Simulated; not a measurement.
# ZnSiH (element-swapped structure): how the settings move a single-point run

Aim: see which settings change the result for ZnSiH (element-swapped structure), by how much, and at what cost.

Program: an electronic-structure code. Level of theory: reference: DFT PBE, plane waves, PAW, scalar-relativistic, no spin polarisation. These are calculated values, not measurements.

### 1 The starting structure

Symmetry: P-6m2, No. 187, hexagonal system. The conventional cell has a = 3.658 Å, b = 3.658 Å, c = 5.908 Å, α = 90.00°, β = 90.00°, γ = 120.00°. Zn (site symmetry -6m2) is surrounded by 6 Si at 2.43 Å and 6 H at 2.70 Å. H (site symmetry 3m) has 3 Si at 2.17 Å and 6 Zn at 2.47 to 2.70 Å and 1 H at 2.55 Å as nearest neighbours. Zn (site symmetry -6m2) has 6 H at 2.47 Å and 6 Si at 2.75 Å as nearest neighbours. Si (site symmetry 3m) is surrounded by 3 H at 2.17 Å and 1 Si at 2.40 Å and 6 Zn at 2.43 to 2.75 Å.

As a file:

```
Zn H Si
1.0
     3.65815    0.00000    0.00000
    -1.82907    3.16805    0.00000
     0.00000    0.00000    5.90845
Zn H Si
2 2 2
Direct
  0.00000 0.00000 0.50000
  0.00000 0.00000 0.00000
  0.66670 0.33330 0.21580
  0.66660 0.33330 0.78420
  0.33330 0.66670 0.29700
  0.33340 0.66670 0.70300
```

### 2 Reference

input.yaml reads:

```yaml
crystal:
  lattice:
    - [3.658149, 0.0, 0.0]
    - [-1.829074, 3.168051, 0.0]
    - [0.0, 0.0, 5.908449]
  atoms:
    - { symbol: Zn, position: [0.0, 0.0, 0.5] }
    - { symbol: H, position: [0.6667, 0.3333, 0.2158] }
    - { symbol: H, position: [0.6666, 0.3333, 0.7842] }
    - { symbol: Zn, position: [0.0, 0.0, 0.0] }
    - { symbol: Si, position: [0.3333, 0.6667, 0.297] }
    - { symbol: Si, position: [0.3334, 0.6667, 0.703] }
  symmetry: { tolerance: 0.0003 }
kpoints:
  mp_grid: { grid: [6, 6, 3], shift: [0, 0, 0] }
magnetization:
  spin_polarized: false
scf:
  occupations: { method: fermi_dirac, width: 0.013 }
hamiltonian:
  pseudopotentials: { kind: paw }
  xc: pbe
basis:
  ecutwfc: 420
output:
  forces: true
  stress: true
  eigenvalues: true
```

Command:

```
$ dft run input.yaml --threads 1 --pin off --max-ram 2560MiB --backend cpu --events-out ev --progress --plain --runs-dir out
```

Output, cut to the lines that bear on the results:

```text
Warning: the atoms were moved onto the symmetric positions of the space group found under crystal.symmetry.tolerance 3.0e-4 (fractional; no operation is sought that the atoms, as they stand in a round, miss by more than twice it, and no atom is moved by as much as it), and the run uses [...]
Warning: RAYON_NUM_THREADS=1 ignored (pool sized by the plan → 1); use --threads N
[...]
Pseudopotentials: kind: paw
Pseudopotential: Zn, paw, valence charge 12, recommended cutoff 420 eV (normal), Zn.paw
Pseudopotential: H, paw, valence charge 1, recommended cutoff 420 eV (normal), H.paw
Pseudopotential: Si, paw, valence charge 4, recommended cutoff 420 eV (normal), Si.paw
Functional definition: PBE
[...]
Crystal: 6 atoms, lattice volume = 68.474 Å³
Basis set: ecut = 420 eV, 1327 PW (Γ), exchange–correlation on 50×50×80 points (8 copies of the dense FFT grid, shifted against one another)
Bands: 23, of which v1, the nominal top of the filled ones, is band 17 counted from 1 (16 counted from 0)
Symmetry: 12 space group operations
Space group: P-6m2 (ITA 187), of the structure as read, at distance tolerance 1.2e-3 Å
k-points: 14 of 108 (time reversal used)
[...]
SCF iter   1: F=—  HF=-7937.356173 eV  |F-HF|=—  |Δ(HF+E_count)|=         —  Δρ=3.94e-3  dr2=2.97e-2  ethr=1.77e-3  ⟨swp⟩=6.3  Hψ=1646  notcnv=0
[...]
SCF iter   8: F=-7937.351554 eV  HF=-7937.351554 eV  |F-HF|=5.22e-9  |Δ(HF+E_count)|=   2.24e-7  Δρ=7.92e-6  dr2=3.24e-8  ethr=2.94e-10  ⟨swp⟩=6.9  Hψ=1633  notcnv=0
[...]
SCF converged after 8 iterations
Free energy (F): -7937.351554 eV
[...]
E sigma→0 (E₀):  -7937.351048 eV
Entropy (-TS):   -0.001011 eV (-0.168 meV/atom)
Fermi energy:    9.517324 eV
[...]
--- Forces (eV/Å), atoms counted from 1 ---
  atom   1  Zn    -0.00000000    -0.00000000     0.00000000
  atom   2  H     -0.00000000    -0.00000000     0.25642651
  atom   3  H     -0.00000000     0.00000000    -0.25642651
  atom   4  Zn     0.00000000     0.00000000    -0.00000000
  atom   5  Si     0.00000000    -0.00000000    -1.38901398
  atom   6  Si     0.00000000    -0.00000000     1.38901398
[...]
--- Stress (GPa, compression-positive) ---
       10.572934      -0.000000      -0.000000
       -0.000000      10.572934      -0.000000
       -0.000000      -0.000000       4.496881
  P = ⅓ Tr σ = 8.5476 GPa (85.476 kbar)
--- Band table (eV; the first three rows and the last of 14) ---
  k-point 0: bands = ["-3.4424", "0.1428", "0.8975", "1.3582", "1.3582", "1.4768", "1.4768", "1.8241", "2.1495", "2.1495", "2.2204", "2.2204", "3.1831", "9.8347", "9.8347", "9.8582", "11.6420", "12.7906", "12.7906", "13.2624", "13.2755", "13.2755", "13.2884"]
[...]
```

It took 3.2 s on 1 thread, shared host; peak memory 0.43 GiB.

### 3 Changed: chi_scale 0.1, eigensolver.kind davidson, lower_state_search light, basis.precision f64

Changes to input.yaml since step 2:

```diff
@@ -19,2 +19,5 @@
   occupations: { method: fermi_dirac, width: 0.013 }
+  initial_density: { chi_scale: 0.1 }
+  eigensolver: { kind: davidson }
+  lower_state_search: light
 hamiltonian:
@@ -24,2 +27,3 @@
   ecutwfc: 420
+  precision: f64
 output:
@@ -28 +32,5 @@
   eigenvalues: true
+  write_density: true
+  write_potential: true
+  elf: true
+  volumetric_format: npy
```

Command:

```
$ dft run input.yaml --threads 1 --pin off --max-ram 2560MiB --backend cpu --events-out ev --progress --plain --runs-dir out
```

Output, cut to the lines that bear on the results:

```text
Warning: the atoms were moved onto the symmetric positions of the space group found under crystal.symmetry.tolerance 3.0e-4 (fractional; no operation is sought that the atoms, as they stand in a round, miss by more than twice it, and no atom is moved by as much as it), and the run uses [...]
Warning: RAYON_NUM_THREADS=1 ignored (pool sized by the plan → 1); use --threads N
[...]
[... 5 set-up lines as earlier in the session ...]
[...]
Crystal: 6 atoms, lattice volume = 68.474 Å³
Basis set: ecut = 420 eV, 1327 PW (Γ), exchange–correlation on 50×50×80 points (8 copies of the dense FFT grid, shifted against one another)
Bands: 23, of which v1, the nominal top of the filled ones, is band 17 counted from 1 (16 counted from 0)
[... 1 set-up line as earlier in the session ...]
[...]
k-points: 14 of 108 (time reversal used)
[...]
SCF iter   1: F=—  HF=-7937.976196 eV  |F-HF|=—  |Δ(HF+E_count)|=         —  Δρ=5.44e-2  dr2=2.37e0  ethr=1.00e-1  ⟨swp⟩=6.4  Hψ=1026  notcnv=0
[...]
SCF iter  10: F=-7937.351554 eV  HF=-7937.351554 eV  |F-HF|=6.27e-9  |Δ(HF+E_count)|=   5.28e-9  Δρ=8.79e-6  dr2=3.42e-8  ethr=1.37e-9  ⟨swp⟩=3.3  Hψ=706  notcnv=0
[...]
SCF converged after 10 iterations
Free energy (F): -7937.351554 eV
[...]
E sigma→0 (E₀):  -7937.351048 eV
Entropy (-TS):   -0.001011 eV (-0.168 meV/atom)
Fermi energy:    9.517313 eV
[...]
--- Forces (eV/Å), atoms counted from 1 ---
  atom   1  Zn    -0.00000000    -0.00000000     0.00000000
  atom   2  H     -0.00000000    -0.00000000     0.25639058
  atom   3  H     -0.00000000     0.00000000    -0.25639058
  atom   4  Zn     0.00000000     0.00000000    -0.00000000
  atom   5  Si    -0.00000000    -0.00000000    -1.38895868
  atom   6  Si    -0.00000000    -0.00000000     1.38895868
[...]
--- Stress (GPa, compression-positive) ---
       10.572878      -0.000000      -0.000000
       -0.000000      10.572878      -0.000000
       -0.000000      -0.000000       4.496776
  P = ⅓ Tr σ = 8.5475 GPa (85.475 kbar)
--- Band table (eV; the first three rows and the last of 14) ---
[... band rows left out ...]
[...]
```

Run time: 7.9 s. Hardware: 1 thread, shared host; peak memory 0.4 GiB.

The changed input (start, solver, search for lower states and arithmetic precision) leaves the energy the same to the digits printed.

### 4 Changed: chi_scale 0.0

Changes to input.yaml since step 2:

```diff
@@ -19,2 +19,3 @@
   occupations: { method: fermi_dirac, width: 0.013 }
+  initial_density: { chi_scale: 0.0 }
 hamiltonian:
@@ -28 +29,5 @@
   eigenvalues: true
+  write_density: true
+  write_potential: true
+  elf: true
+  volumetric_format: npy
```

Command:

```
$ dft run input.yaml --threads 1 --pin off --max-ram 2560MiB --backend cpu --events-out ev --progress --plain --runs-dir out
```

Output, cut to the lines that bear on the results:

```text
Warning: the atoms were moved onto the symmetric positions of the space group found under crystal.symmetry.tolerance 3.0e-4 (fractional; no operation is sought that the atoms, as they stand in a round, miss by more than twice it, and no atom is moved by as much as it), and the run uses [...]
Warning: RAYON_NUM_THREADS=1 ignored (pool sized by the plan → 1); use --threads N
[...]
[... 5 set-up lines as earlier in the session ...]
[...]
Crystal: 6 atoms, lattice volume = 68.474 Å³
Basis set: ecut = 420 eV, 1327 PW (Γ), exchange–correlation on 50×50×80 points (8 copies of the dense FFT grid, shifted against one another)
Bands: 23, of which v1, the nominal top of the filled ones, is band 17 counted from 1 (16 counted from 0)
[... 1 set-up line as earlier in the session ...]
[...]
k-points: 14 of 108 (time reversal used)
[...]
SCF iter   1: F=—  HF=-7938.302393 eV  |F-HF|=—  |Δ(HF+E_count)|=         —  Δρ=6.26e-2  dr2=3.26e0  ethr=3.10e-3  ⟨swp⟩=6.6  Hψ=1623  notcnv=0
[...]
SCF iter   9: F=-7937.351554 eV  HF=-7937.351554 eV  |F-HF|=8.96e-9  |Δ(HF+E_count)|=   3.15e-7  Δρ=8.60e-6  dr2=5.68e-8  ethr=2.94e-10  ⟨swp⟩=11.0  Hψ=2457  notcnv=0
[...]
SCF converged after 9 iterations
Free energy (F): -7937.351554 eV
[...]
E sigma→0 (E₀):  -7937.351048 eV
Entropy (-TS):   -0.001011 eV (-0.168 meV/atom)
Fermi energy:    9.517317 eV
[...]
--- Forces (eV/Å), atoms counted from 1 ---
  atom   1  Zn     0.00000000    -0.00000000     0.00000000
  atom   2  H     -0.00000000    -0.00000000     0.25639263
  atom   3  H     -0.00000000     0.00000000    -0.25639263
  atom   4  Zn     0.00000000     0.00000000    -0.00000000
  atom   5  Si     0.00000000    -0.00000000    -1.38903515
  atom   6  Si     0.00000000    -0.00000000     1.38903515
[...]
--- Stress (GPa, compression-positive) ---
       10.573064      -0.000000      -0.000000
       -0.000000      10.573064      -0.000000
       -0.000000      -0.000000       4.497045
  P = ⅓ Tr σ = 8.5477 GPa (85.477 kbar)
--- Band table (eV; the first three rows and the last of 14) ---
[... band rows left out ...]
[...]
```

Run time: 4 s. Hardware: 1 thread, shared host; peak memory 0.41 GiB.

Same state: the changed start leaves the energy within 0.5 meV/atom.

### 5 Variant: lower_state_search standard

Changes to input.yaml since step 2:

```diff
@@ -19,2 +19,3 @@
   occupations: { method: fermi_dirac, width: 0.013 }
+  lower_state_search: standard
 hamiltonian:
```

Command:

```
$ dft run input.yaml --threads 1 --pin off --max-ram 2560MiB --backend cpu --events-out ev --progress --plain --runs-dir out
```

Output, cut to the lines that bear on the results:

```text
Warning: the atoms were moved onto the symmetric positions of the space group found under crystal.symmetry.tolerance 3.0e-4 (fractional; no operation is sought that the atoms, as they stand in a round, miss by more than twice it, and no atom is moved by as much as it), and the run uses [...]
Warning: RAYON_NUM_THREADS=1 ignored (pool sized by the plan → 1); use --threads N
[...]
[... 5 set-up lines as earlier in the session ...]
[...]
Crystal: 6 atoms, lattice volume = 68.474 Å³
Basis set: ecut = 420 eV, 1327 PW (Γ), exchange–correlation on 50×50×80 points (8 copies of the dense FFT grid, shifted against one another)
Bands: 23, of which v1, the nominal top of the filled ones, is band 17 counted from 1 (16 counted from 0)
[... 1 set-up line as earlier in the session ...]
[...]
k-points: 14 of 108 (time reversal used)
[...]
SCF iter   1: F=—  HF=-7937.356173 eV  |F-HF|=—  |Δ(HF+E_count)|=         —  Δρ=3.94e-3  dr2=2.97e-2  ethr=1.77e-3  ⟨swp⟩=6.3  Hψ=1646  notcnv=0
[...]
SCF iter   8: F=-7937.351554 eV  HF=-7937.351554 eV  |F-HF|=5.22e-9  |Δ(HF+E_count)|=   2.24e-7  Δρ=7.92e-6  dr2=3.24e-8  ethr=2.94e-10  ⟨swp⟩=6.9  Hψ=1633  notcnv=0
[...]
SCF converged after 8 iterations
Free energy (F): -7937.351554 eV
[...]
E sigma→0 (E₀):  -7937.351048 eV
Entropy (-TS):   -0.001011 eV (-0.168 meV/atom)
Fermi energy:    9.517324 eV
[...]
--- Forces (eV/Å), atoms counted from 1 ---
  atom   1  Zn    -0.00000000    -0.00000000     0.00000000
  atom   2  H     -0.00000000    -0.00000000     0.25642651
  atom   3  H     -0.00000000     0.00000000    -0.25642651
  atom   4  Zn     0.00000000     0.00000000    -0.00000000
  atom   5  Si     0.00000000    -0.00000000    -1.38901398
  atom   6  Si     0.00000000    -0.00000000     1.38901398
[...]
--- Stress (GPa, compression-positive) ---
       10.572934      -0.000000      -0.000000
       -0.000000      10.572934      -0.000000
       -0.000000      -0.000000       4.496881
  P = ⅓ Tr σ = 8.5476 GPa (85.476 kbar)
--- Band table (eV; the first three rows and the last of 14) ---
[... band rows left out ...]
[...]
```

Run time: 2.9 s. Hardware: 1 thread, shared host; peak memory 0.42 GiB.

The changed input (search for lower states) leaves the energy the same to the digits printed.

### 6 Changing settings: dispersion d3bj

Changes to input.yaml since step 2:

```diff
@@ -22,2 +22,3 @@
   xc: pbe
+  dispersion: d3bj
 basis:
```

Command:

```
$ dft run input.yaml --threads 1 --pin off --max-ram 2560MiB --backend cpu --events-out ev --progress --plain --runs-dir out
```

Output, cut to the lines that bear on the results:

```text
Warning: the atoms were moved onto the symmetric positions of the space group found under crystal.symmetry.tolerance 3.0e-4 (fractional; no operation is sought that the atoms, as they stand in a round, miss by more than twice it, and no atom is moved by as much as it), and the run uses [...]
Warning: RAYON_NUM_THREADS=1 ignored (pool sized by the plan → 1); use --threads N
[...]
[... 5 set-up lines as earlier in the session ...]
[...]
Crystal: 6 atoms, lattice volume = 68.474 Å³
Basis set: ecut = 420 eV, 1327 PW (Γ), exchange–correlation on 50×50×80 points (8 copies of the dense FFT grid, shifted against one another)
Bands: 23, of which v1, the nominal top of the filled ones, is band 17 counted from 1 (16 counted from 0)
[... 1 set-up line as earlier in the session ...]
[...]
k-points: 14 of 108 (time reversal used)
[...]
SCF iter   1: F=—  HF=-7939.253713 eV  |F-HF|=—  |Δ(HF+E_count)|=         —  Δρ=3.94e-3  dr2=2.97e-2  ethr=1.77e-3  ⟨swp⟩=6.3  Hψ=1646  notcnv=0
[...]
SCF iter   8: F=-7939.249094 eV  HF=-7939.249094 eV  |F-HF|=5.22e-9  |Δ(HF+E_count)|=   2.24e-7  Δρ=7.92e-6  dr2=3.24e-8  ethr=2.94e-10  ⟨swp⟩=6.9  Hψ=1633  notcnv=0
[...]
SCF converged after 8 iterations
Free energy (F): -7939.249094 eV
[...]
E sigma→0 (E₀):  -7939.248588 eV
Entropy (-TS):   -0.001011 eV (-0.168 meV/atom)
Fermi energy:    9.517324 eV
[...]
--- Forces (eV/Å), atoms counted from 1 ---
  atom   1  Zn    -0.00000000    -0.00000000     0.00000000
  atom   2  H     -0.00000000    -0.00000000     0.23675514
  atom   3  H     -0.00000000     0.00000000    -0.23675514
  atom   4  Zn     0.00000000    -0.00000000    -0.00000000
  atom   5  Si     0.00000000    -0.00000000    -1.34753051
  atom   6  Si     0.00000000    -0.00000000     1.34753051
[...]
--- Stress (GPa, compression-positive) ---
        7.044738      -0.000000      -0.000000
       -0.000000       7.044738      -0.000000
       -0.000000      -0.000000       0.176830
  P = ⅓ Tr σ = 4.7554 GPa (47.554 kbar)
--- Band table (eV; the first three rows and the last of 14) ---
[... band rows left out ...]
[...]
```

Wall time 2.9 s (1 thread, shared host); peak memory 0.42 GiB.

The energy moves by -316.3 meV/atom, nearly all of it the dispersion term itself (-316.3 meV/atom); that offset belongs to the model and is no gain or loss of stability; the pressure goes from 8.5 to 4.8 GPa and the largest force goes from 1.39 to 1.35 eV/Å.

### 7 Side by side

| run | ending | energy change | pressure (GPa) | gap (eV) | force (eV/Å) | cycles | time |
| --- | --- | --- | --- | --- | --- | --- | --- |
| reference | converged | 0 | 8.5 | 0.00 | 1.39 | 8 | 3.2 s |
| 1: chi_scale 0.1, eigensolver.kind davidson, lower_state_search light, basis.precision f64 | converged | 0.0 meV/atom | 8.5 | 0.00 | 1.39 | 10 | 7.9 s |
| 2: chi_scale 0.0 | converged | 0.0 meV/atom | 8.5 | 0.00 | 1.39 | 9 | 4 s |
| 3: lower_state_search standard | converged | 0.0 meV/atom | 8.5 | 0.00 | 1.39 | 8 | 2.9 s |
| 4: dispersion d3bj | converged | -316.3 meV/atom (offset of the dispersion model) | 4.8 | 0.00 | 1.35 | 8 | 2.9 s |

Times don't compare one to one where runs were asked for different outputs or read a saved state (see the inputs); cycles may leave out searches for a lower state.

Residual by cycle in the longest SCF loop of each run; runs are numbered as in the table. The quantity is the density residual dr2, in eV.

| cycle | reference | run 1 | run 2 | run 3 | run 4 |
| --- | --- | --- | --- | --- | --- |
| 1 | 0.0297 | 2.37 | 3.26 | 0.0297 | 0.0297 |
| 2 | 0.00853 | 0.475 | 0.561 | 0.00853 | 0.00853 |
| 3 | 9.9e-4 | 0.152 | 0.174 | 9.9e-4 | 9.9e-4 |
| 4 | 2.4e-4 | 0.00515 | 0.00561 | 2.4e-4 | 2.4e-4 |
| 5 | 3.7e-5 | 0.0031 | 0.00108 | 3.7e-5 | 3.7e-5 |
| 6 | 3.7e-6 | 4.0e-4 | 1.9e-4 | 3.7e-6 | 3.7e-6 |
| 7 | 8.5e-7 | 4.1e-5 | 9.8e-6 | 8.5e-7 | 8.5e-7 |
| 8 | 3.2e-8 | 1.6e-6 | 1.1e-6 | 3.2e-8 | 3.2e-8 |
| 9 | - | 4.7e-7 | 5.7e-8 | - | - |
| 10 | - | 3.4e-8 | - | - | - |

Of the converged runs whose energies compare with the reference's, none moves it noticeably. The pressure spans 4.8 to 8.5 GPa over the reference and the converged variants.

The reference has limits of its own: its mesh is coarse for a cell with so small a gap or none; the structure is made up and not relaxed.
